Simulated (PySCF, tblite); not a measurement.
# C₅H₁₆BGeN: geometry, infrared bands and NMR shifts

Aim: predict the infrared bands and NMR shifts of C₅H₁₆BGeN (`[BH3-][N@@H+]([GeH3])[C@H]1CC[C@@H]1C`).

Programs: tblite 0.8.0 and PySCF 2.14.0, with density-fitted response routines of our own. Each step states its level of theory. These are calculated values for one molecule in the gas phase, unless marked as measured. Atoms are numbered from 0 throughout.

### 1 The starting structure

24 atoms, charge 0, multiplicity 1; geometry from: force field or distance geometry start.

Bonds of the start (Å): B0–N1 1.51, N1–Ge2 1.86, N1–C3 1.42, C3–C4 1.53, C4–C5 1.53, C5–C6 1.53, C6–C7 1.49, C6–C3 1.49, B0–H8 1.17, B0–H9 1.19, B0–H10 1.20, N1–H11 1.07, Ge2–H12 1.55, Ge2–H13 1.55, Ge2–H14 1.55, C3–H15 1.13, C4–H16 1.09, C4–H17 1.11, C5–H18 1.10, C5–H19 1.09, C6–H20 1.11, C7–H21 1.09, C7–H22 1.10, C7–H23 1.12.

### 2 Geometry optimisation with GFN2-xTB

Job settings and geometry (Å):

```
{"job": {"kind": "relax", "xc": "GFN2-xTB", "basis": "xTB"}, "charge": 0, "multiplicity": 1}
B      1.300000    -1.213600    -1.443900
N      1.137100    -0.712900    -0.025500
Ge     2.255100     0.754100     0.238900
C     -0.200100    -0.525500     0.417600
C     -0.323400     0.324600     1.689700
C     -1.711800     0.656600     1.130300
C     -1.042700     0.515200    -0.239800
C     -2.082000     0.045600    -1.202100
H      0.681400    -0.611400    -2.238000
H      2.463000    -1.147100    -1.691200
H      1.038100    -2.387100    -1.444900
H      1.550700    -1.480700     0.591700
H      1.915600     1.916600    -0.721700
H      2.319500     1.209600     1.716900
H      3.684000     0.287600    -0.120300
H     -0.771000    -1.491500     0.508300
H     -0.310000    -0.228800     2.630200
H      0.271400     1.258600     1.656100
H     -2.085700     1.659200     1.376500
H     -2.361300    -0.198200     1.337600
H     -0.554600     1.482500    -0.468100
H     -1.713300    -0.271800    -2.180600
H     -2.720100    -0.738900    -0.762700
H     -2.751700     0.916900    -1.413600
```

Started as:

```console
> OMP_NUM_THREADS=1 python probes_run.py task.json out
```

One launch serves the whole session: the jobs run in the order shown.

The program printed:

```text
step      E/eV     max force
  0    -677.51757    2.564
  1    -677.90351    1.254
  2    -678.12735    1.025
  3    -678.25283    0.637
  4    -678.33333    0.626
  5    -678.39033    0.487
  6    -678.43489    0.436
  7    -678.47257    0.393
  8    -678.49660    0.332
  9    -678.51284    0.267
 10    -678.52644    0.280
 11    -678.54085    0.283
 12    -678.55651    0.308
 13    -678.57040    0.239
 14    -678.58060    0.182
 15    -678.58915    0.176
 16    -678.59755    0.221
 17    -678.60609    0.225
 18    -678.61468    0.232
 19    -678.62250    0.223
 20    -678.62977    0.169
 21    -678.63706    0.221
 22    -678.64371    0.207
 23    -678.64935    0.186
 24    -678.65463    0.160
 25    -678.65979    0.167
 26    -678.66519    0.167
 27    -678.67084    0.167
 28    -678.67618    0.176
 29    -678.68111    0.162
 30    -678.68563    0.166
 31    -678.68932    0.121
 32    -678.69217    0.118
 33    -678.69460    0.105
 34    -678.69704    0.113
 35    -678.69970    0.098
 36    -678.70251    0.131
 37    -678.70533    0.131
 38    -678.70816    0.114
 39    -678.71114    0.119
 40    -678.71416    0.100
 41    -678.71691    0.115
 42    -678.71938    0.110
 43    -678.72165    0.114
 44    -678.72369    0.086
 45    -678.72538    0.088
 46    -678.72687    0.110
 47    -678.72826    0.088
 48    -678.73010    0.104
 49    -678.73140    0.107
 50    -678.73273    0.086
 51    -678.73367    0.065
 52    -678.73466    0.072
 53    -678.73576    0.103
 54    -678.73695    0.101
 55    -678.73789    0.067
 56    -678.73848    0.056
 57    -678.73890    0.041
 58    -678.73934    0.056
 59    -678.73983    0.067
 60    -678.74030    0.064
 61    -678.74065    0.045
 62    -678.74091    0.029
 63    -678.74114    0.033
 64    -678.74135    0.041
 65    -678.74154    0.043
 66    -678.74172    0.029
 67    -678.74190    0.030
 68    -678.74216    0.037
 69    -678.74249    0.057
 70    -678.74289    0.055
 71    -678.74332    0.046
 72    -678.74379    0.048
 73    -678.74432    0.058
 74    -678.74490    0.072
 75    -678.74544    0.049
 76    -678.74589    0.047
 77    -678.74628    0.040
 78    -678.74661    0.050
 79    -678.74685    0.035
 80    -678.74704    0.027
 81    -678.74725    0.033
 82    -678.74750    0.055
 83    -678.74778    0.059
 84    -678.74804    0.041
 85    -678.74831    0.043
 86    -678.74862    0.049
 87    -678.74901    0.060
 88    -678.74947    0.053
 89    -678.75001    0.048
 90    -678.75079    0.060
 91    -678.75216    0.123
 92    -678.75452    0.185
 93    -678.75761    0.201
 94    -678.76067    0.150
 95    -678.76479    0.124
 96    -678.76279    0.264
 97    -678.76979    0.229
 98    -678.77315    0.185
 99    -678.78250    0.119
100    -678.78751    0.102
101    -678.78933    0.098
102    -678.79086    0.116
103    -678.79285    0.101
104    -678.79643    0.090
105    -678.79795    0.089
106    -678.79934    0.078
107    -678.80051    0.073
108    -678.80187    0.067
109    -678.80337    0.074
110    -678.80471    0.072
111    -678.80553    0.066
112    -678.80610    0.056
113    -678.80672    0.060
114    -678.80757    0.065
115    -678.80830    0.046
116    -678.80876    0.042
117    -678.80904    0.044
118    -678.80931    0.045
119    -678.80969    0.042
120    -678.81012    0.039
121    -678.81044    0.030
122    -678.81063    0.025
123    -678.81080    0.026
124    -678.81102    0.032
125    -678.81131    0.031
126    -678.81162    0.031
127    -678.81189    0.036
128    -678.81212    0.036
129    -678.81235    0.031
130    -678.81266    0.039
131    -678.81307    0.045
132    -678.81351    0.050
133    -678.81387    0.038
134    -678.81412    0.032
135    -678.81430    0.026
136    -678.81447    0.027
137    -678.81461    0.023
138    -678.81471    0.025
139    -678.81480    0.023
140    -678.81490    0.021
141    -678.81500    0.019
142    -678.81508    0.019
143    -678.81515    0.018
144    -678.81519    0.013
145    -678.81521    0.012
146    -678.81524    0.008
```

Relaxation path: (not every step is listed)

```
step  energy from step 0 (eV)  largest force (eV/Å)
   0                   0.0000                2.5641
   1                  -0.3859                1.2544
   2                  -0.6098                1.0251
   3                  -0.7353                0.6368
   4                  -0.8158                0.6256
   5                  -0.8728                0.4875
   6                  -0.9173                0.4364
   7                  -0.9550                0.3926
   8                  -0.9790                0.3324
  21                  -1.1195                0.2214
  34                  -1.1795                0.1131
  47                  -1.2107                0.0882
  60                  -1.2227                0.0638
  73                  -1.2268                0.0580
  86                  -1.2310                0.0495
  99                  -1.2649                0.1195
 112                  -1.2885                0.0559
 125                  -1.2937                0.0312
 138                  -1.2971                0.0246
 141                  -1.2974                0.0189
 142                  -1.2975                0.0186
 143                  -1.2976                0.0181
 144                  -1.2976                0.0132
 145                  -1.2976                0.0116
 146                  -1.2977                0.0085
```

Close pairs (by a distance rule), those that changed most:

```
   bond  before (Å)  after (Å)  change (Å)
  B0–N1       1.513      1.657      +0.144
Ge2–H12       1.546      1.485      -0.061
 N1–H11       1.068      1.017      -0.052
Ge2–H14       1.545      1.494      -0.052
  C3–C6       1.492      1.539      +0.047
Ge2–H13       1.548      1.510      -0.038
  N1–C3       1.421      1.455      +0.034
 C3–H15       1.126      1.094      -0.032
```

The final coordinates are the input of the step that follows.

### 3 Harmonic vibrations with GFN2-xTB

Job settings and geometry (Å):

```
{"job": {"kind": "ir", "xc": "GFN2-xTB", "basis": "xTB"}, "charge": 0, "multiplicity": 1}
B      1.440533    -1.362344    -1.442678
N      1.194743    -0.618720     0.017512
Ge     2.182237     0.993597    -0.080252
C     -0.204414    -0.601991     0.417686
C     -0.517002    -0.139418     1.852331
C     -1.564643     0.835872     1.296289
C     -1.072016     0.543003    -0.133633
C     -2.119022     0.172144    -1.163890
H      0.796603    -0.760505    -2.245233
H      2.623143    -1.247985    -1.644128
H      1.101435    -2.497211    -1.310504
H      1.679883    -1.250010     0.649670
H      2.060740     1.561726    -1.446605
H      1.636954     1.952077     0.951263
H      3.581881     0.613686     0.277027
H     -0.632929    -1.582436     0.189779
H     -0.890718    -0.908172     2.526737
H      0.329478     0.362912     2.324695
H     -1.474436     1.867517     1.629613
H     -2.586402     0.500085     1.461097
H     -0.442986     1.351300    -0.523633
H     -1.635527    -0.175235    -2.073504
H     -2.758648    -0.623404    -0.786814
H     -2.740624     1.033277    -1.401406
```

The program printed:

```text
mode    cm-1     km/mol
  1      47.0      1.19
  2      85.7      7.13
  3     140.7      1.61
  4     180.0      5.19
  5     201.8      3.91
  6     214.1     17.82
  7     217.3     10.18
  8     233.4      3.65
  9     284.9      1.09
 10     347.0      3.30
 11     378.6      0.37
 12     483.6     13.68
 13     489.3     22.81
 14     541.7     21.57
 15     594.9     59.54
 16     655.0     35.59
 17     679.8    124.70
 18     749.8    216.07
 19     806.7     42.02
 20     818.2     96.67
 21     827.1    123.58
 22     844.2      7.22
 23     866.3     55.89
 24     908.1     37.74
 25     938.7      3.00
 26     952.6      4.19
 27     986.0     13.35
 28     999.1     76.89
 29    1037.6      6.44
 30    1078.2     10.55
 31    1120.3     65.52
 32    1122.7      2.07
 33    1151.1     22.35
 34    1155.0    205.12
 35    1169.8     17.55
 36    1184.4      7.54
 37    1221.2      5.62
 38    1230.9      8.68
 39    1238.5     42.22
 40    1245.9      6.81
 41    1246.5     16.29
 42    1252.2     25.78
 43    1275.4     38.28
 44    1306.0      1.37
 45    1347.7      4.49
 46    1406.6      5.21
 47    1465.2      0.51
 48    1481.9      3.07
 49    1490.4      3.51
 50    1496.2      1.82
 51    1920.6    266.18
 52    2054.3    336.43
 53    2127.2    301.34
 54    2312.3    299.95
 55    2433.0    312.71
 56    2451.5    147.49
 57    2902.6     62.42
 58    2939.8     21.44
 59    2963.9     48.15
 60    3001.3     27.89
 61    3011.2     49.60
 62    3019.5     31.32
 63    3027.8     44.16
 64    3031.3     44.31
 65    3045.8     13.15
 66    3321.6      2.45
```

The strongest bands and the atoms that carry them (share of the mass-weighted mode):

```
cm⁻¹  km/mol                         atoms
 750   216.1  H13 35 %, H14 30 %, H12 25 %
1155   205.1    H9 26 %, H10 25 %, H8 24 %
1921   266.2                      H13 89 %
2054   336.4                      H14 80 %
2127   301.3            H12 86 %, H14 11 %
2312   299.9                       H9 90 %
2433   312.7             H8 50 %, H10 40 %
2452   147.5             H10 53 %, H8 42 %
```

### 4 Shielding tensors: PBE0/pcSseg-1

The job, as its differences from that of step 3:

```diff
@@ -1,2 +1,2 @@
-{"job": {"kind": "ir", "xc": "GFN2-xTB", "basis": "xTB"}, "charge": 0, "multiplicity": 1}
+{"job": {"kind": "nmr", "xc": "PBE0", "basis": "pcSseg-1"}, "charge": 0, "multiplicity": 1}
 B      1.440533    -1.362344    -1.442678
```

Level: GIAO PBE0/pcSseg-1 NMR shielding, non-relativistic, gas phase.

The program printed:

```text
coarse grid: 83168 points
cycle   1  E = -2355.7639793945  dE =  1.289e-01  |g| = 9.581e-01  |ddm| = 4.345e+00
cycle   2  E = -2355.7578063600  dE =  6.173e-03  |g| = 9.516e-01  |ddm| = 1.311e+00
cycle   3  E = -2355.8692478367  dE = -1.114e-01  |g| = 8.021e-02  |ddm| = 7.136e-01
cycle   4  E = -2355.8699910951  dE = -7.433e-04  |g| = 3.172e-02  |ddm| = 9.532e-02
cycle   5  E = -2355.8702446717  dE = -2.536e-04  |g| = 6.042e-03  |ddm| = 3.319e-02
cycle   6  E = -2355.8702513194  dE = -6.648e-06  |g| = 2.457e-03  |ddm| = 7.726e-03
final grid: 177232 points
cycle   7  E = -2355.8700366235  dE =  1.151e-06  |g| = 3.556e-03  |ddm| = 6.930e-03
cycle   8  E = -2355.8700326455  dE =  3.978e-06  |g| = 5.555e-03  |ddm| = 8.352e-03
cycle   9  E = -2355.8700395431  dE = -6.898e-06  |g| = 3.116e-04  |ddm| = 4.920e-03
cycle  10  E = -2355.8700395669  dE = -2.380e-08  |g| = 2.919e-05  |ddm| = 2.892e-04
cycle  11  E = -2355.8700395671  dE = -1.337e-10  |g| = 8.725e-06  |ddm| = 3.329e-05
converged SCF energy = -2355.8700395671

GIAO shielding tensors (ppm)
atom      isotropic    diamagn.    paramagn.     s11        s22        s33       span
  0 B      121.649     190.854     -69.205     99.763    113.339    151.846     52.083
  1 N      210.670     325.706    -115.036    187.454    197.276    247.281     59.827
  2 Ge    1485.609    2757.044   -1271.435   1358.485   1467.777   1630.567    272.082
  3 C      125.512     248.518    -123.006    112.586    115.779    148.170     35.584
  4 C      160.407     252.823     -92.416    143.733    154.280    183.208     39.475
  5 C      164.118     252.713     -88.595    146.257    162.776    183.322     37.066
  6 C      148.992     249.864    -100.872    139.547    144.063    163.367     23.821
  7 C      162.092     245.571     -83.479    148.198    152.906    185.171     36.972
  8 H       29.772      32.416      -2.644     26.284     28.092     34.941      8.658
  9 H       29.672      30.826      -1.154     25.290     27.547     36.181     10.891
 10 H       29.783      31.682      -1.899     26.522     27.328     35.500      8.979
 11 H       29.664      34.849      -5.185     23.514     25.467     40.010     16.497
 12 H       27.248      29.769      -2.521     20.756     23.106     37.882     17.126
 13 H       26.857      30.417      -3.560     19.360     24.212     37.000     17.640
 14 H       27.372      29.279      -1.908     20.501     22.226     39.387     18.886
 15 H       28.431      34.541      -6.110     24.882     29.189     31.223      6.341
 16 H       29.449      31.289      -1.841     25.631     26.624     36.091     10.460
 17 H       30.095      32.827      -2.731     26.605     30.162     33.519      6.914
 18 H       29.634      30.945      -1.311     25.713     27.396     35.793     10.080
 19 H       30.305      31.829      -1.524     27.002     28.031     35.882      8.880
 20 H       29.621      34.399      -4.778     25.948     29.948     32.967      7.019
 21 H       29.739      30.020      -0.280     24.400     29.234     35.585     11.185
 22 H       30.674      30.782      -0.109     26.983     29.043     35.995      9.013
 23 H       30.459      28.832       1.627     26.097     27.471     37.809     11.712
```

Run time: 84 s. Hardware: 1 thread of Arm Neoverse V1, shared host; peak memory 1 GiB.

Shifts follow as δ = σ(reference) − σ, with reference shieldings (ppm) from runs at the same level and on the same kind of geometry: 1H TMS 31.72, 13C TMS 186.9, 15N NH3 267.7, 11B BF3·OEt2 100.1, 73Ge GeMe4 1331. The references are single molecules in the gas phase, so shifts against H2O, NH3, PH3, H3PO4 or CFCl3 are not on the usual liquid scales and can be off by tens of ppm. Atoms listed in one row are averaged.

```
        atoms                                     environment  σ (ppm)  δ (ppm)
           C3                              sp3 CH bonded to N    125.5     61.4
           C6                                sp3 CH in a ring    149.0     37.9
           C4                               sp3 CH2 in a ring    160.4     26.5
           C7                                   methyl carbon    162.1     24.8
           C5                               sp3 CH2 in a ring    164.1     22.8
H12, H13, H14             hydrogen on a germanium bonded to N    27.16     4.56
          H15               hydrogen on an sp3 CH bonded to N    28.43     3.29
          H16                hydrogen on an sp3 CH2 in a ring    29.45     2.27
          H20                 hydrogen on an sp3 CH in a ring    29.62     2.10
          H18                hydrogen on an sp3 CH2 in a ring    29.63     2.08
          H11  hydrogen on a donor nitrogen of a Lewis adduct    29.66     2.05
  H8, H9, H10                 hydrogen on a boron bonded to N    29.74     1.97
          H17                hydrogen on an sp3 CH2 in a ring    30.10     1.62
H21, H22, H23                     hydrogen on a methyl carbon    30.29     1.43
          H19                hydrogen on an sp3 CH2 in a ring    30.30     1.41
           B0                          boron bonded to N, 3 H    121.6    -21.6
           N1                donor nitrogen of a Lewis adduct    210.7     57.1
          Ge2                      germanium bonded to N, 3 H     1486     -155
```

Charges from the same density, by scheme (e):

```
atoms  Mulliken    IAO  Hirshfeld  ESP fit
   B0     -0.08  -0.41      -0.10    -0.10
   N1     -0.72  -0.37      -0.09    -0.39
  Ge2      0.35   0.61       0.40     0.26
   C3      0.01  -0.01       0.03     0.01
   C4     -0.16  -0.28      -0.08    -0.06
   C5     -0.13  -0.27      -0.07    -0.25
   C6     -0.37  -0.10      -0.02     0.35
   C7     -0.17  -0.42      -0.12    -0.58
```

Mayer bond orders: B0–N1 0.59, N1–Ge2 0.66, N1–C3 0.84, C3–C4 1.03, C4–C5 1.07, C5–C6 1.01, C6–C7 1.04, C6–C3 0.98.

Ring of atoms C3, C4, C5, C6: NICS(0) -1.4, NICS(1) -1.1, NICS(1)zz 1.9 ppm (means of both faces).

### 5 Summary of results

| quantity | value |
| --- | --- |
| strongest single infrared mode (GFN2-xTB) | 2054 cm⁻¹, 336 km/mol |
| zero-point energy (GFN2-xTB) | 124.0 kcal/mol |
| 13C shifts against TMS (PBE0/pcSseg-1) | 61.4, 37.9, 26.5, 24.8, 22.8 ppm |
| 1H shifts against TMS (PBE0/pcSseg-1, means over atoms taken as alike) | 4.56, 3.29, 2.27, 2.10, 2.08, 2.05, 1.97, 1.62, 1.43, 1.41 ppm |
| 11B shifts against BF3·OEt2 (PBE0/pcSseg-1) | -21.6 ppm |
| 15N shifts against NH3 (PBE0/pcSseg-1) | 57.1 ppm |
| 73Ge shifts against GeMe4 (PBE0/pcSseg-1) | -155 ppm |

In words: Over 146 steps the energy fell by 1.298 eV; of the close pairs, B0–N1 changed most, 1.513 to 1.657 Å. No mode is imaginary among the 66: a minimum at this level. The strongest single mode, at 2054 cm⁻¹, moves mainly H14. GFN2-xTB is a fitted tight-binding method: band positions and strengths are rough. Its intensities can rank the bands wrongly. C3 (sp3 CH bonded to N) lies farthest downfield among carbon, at 61.4 ppm; pulled downfield by the heteroatom. At PBE0/pcSseg-1: The widest tensor belongs to Ge2: span 272 ppm, with a paramagnetic part of -1271 ppm. Spin-orbit coupling is left out, which matters for shieldings and couplings at and beside the heavy atoms.
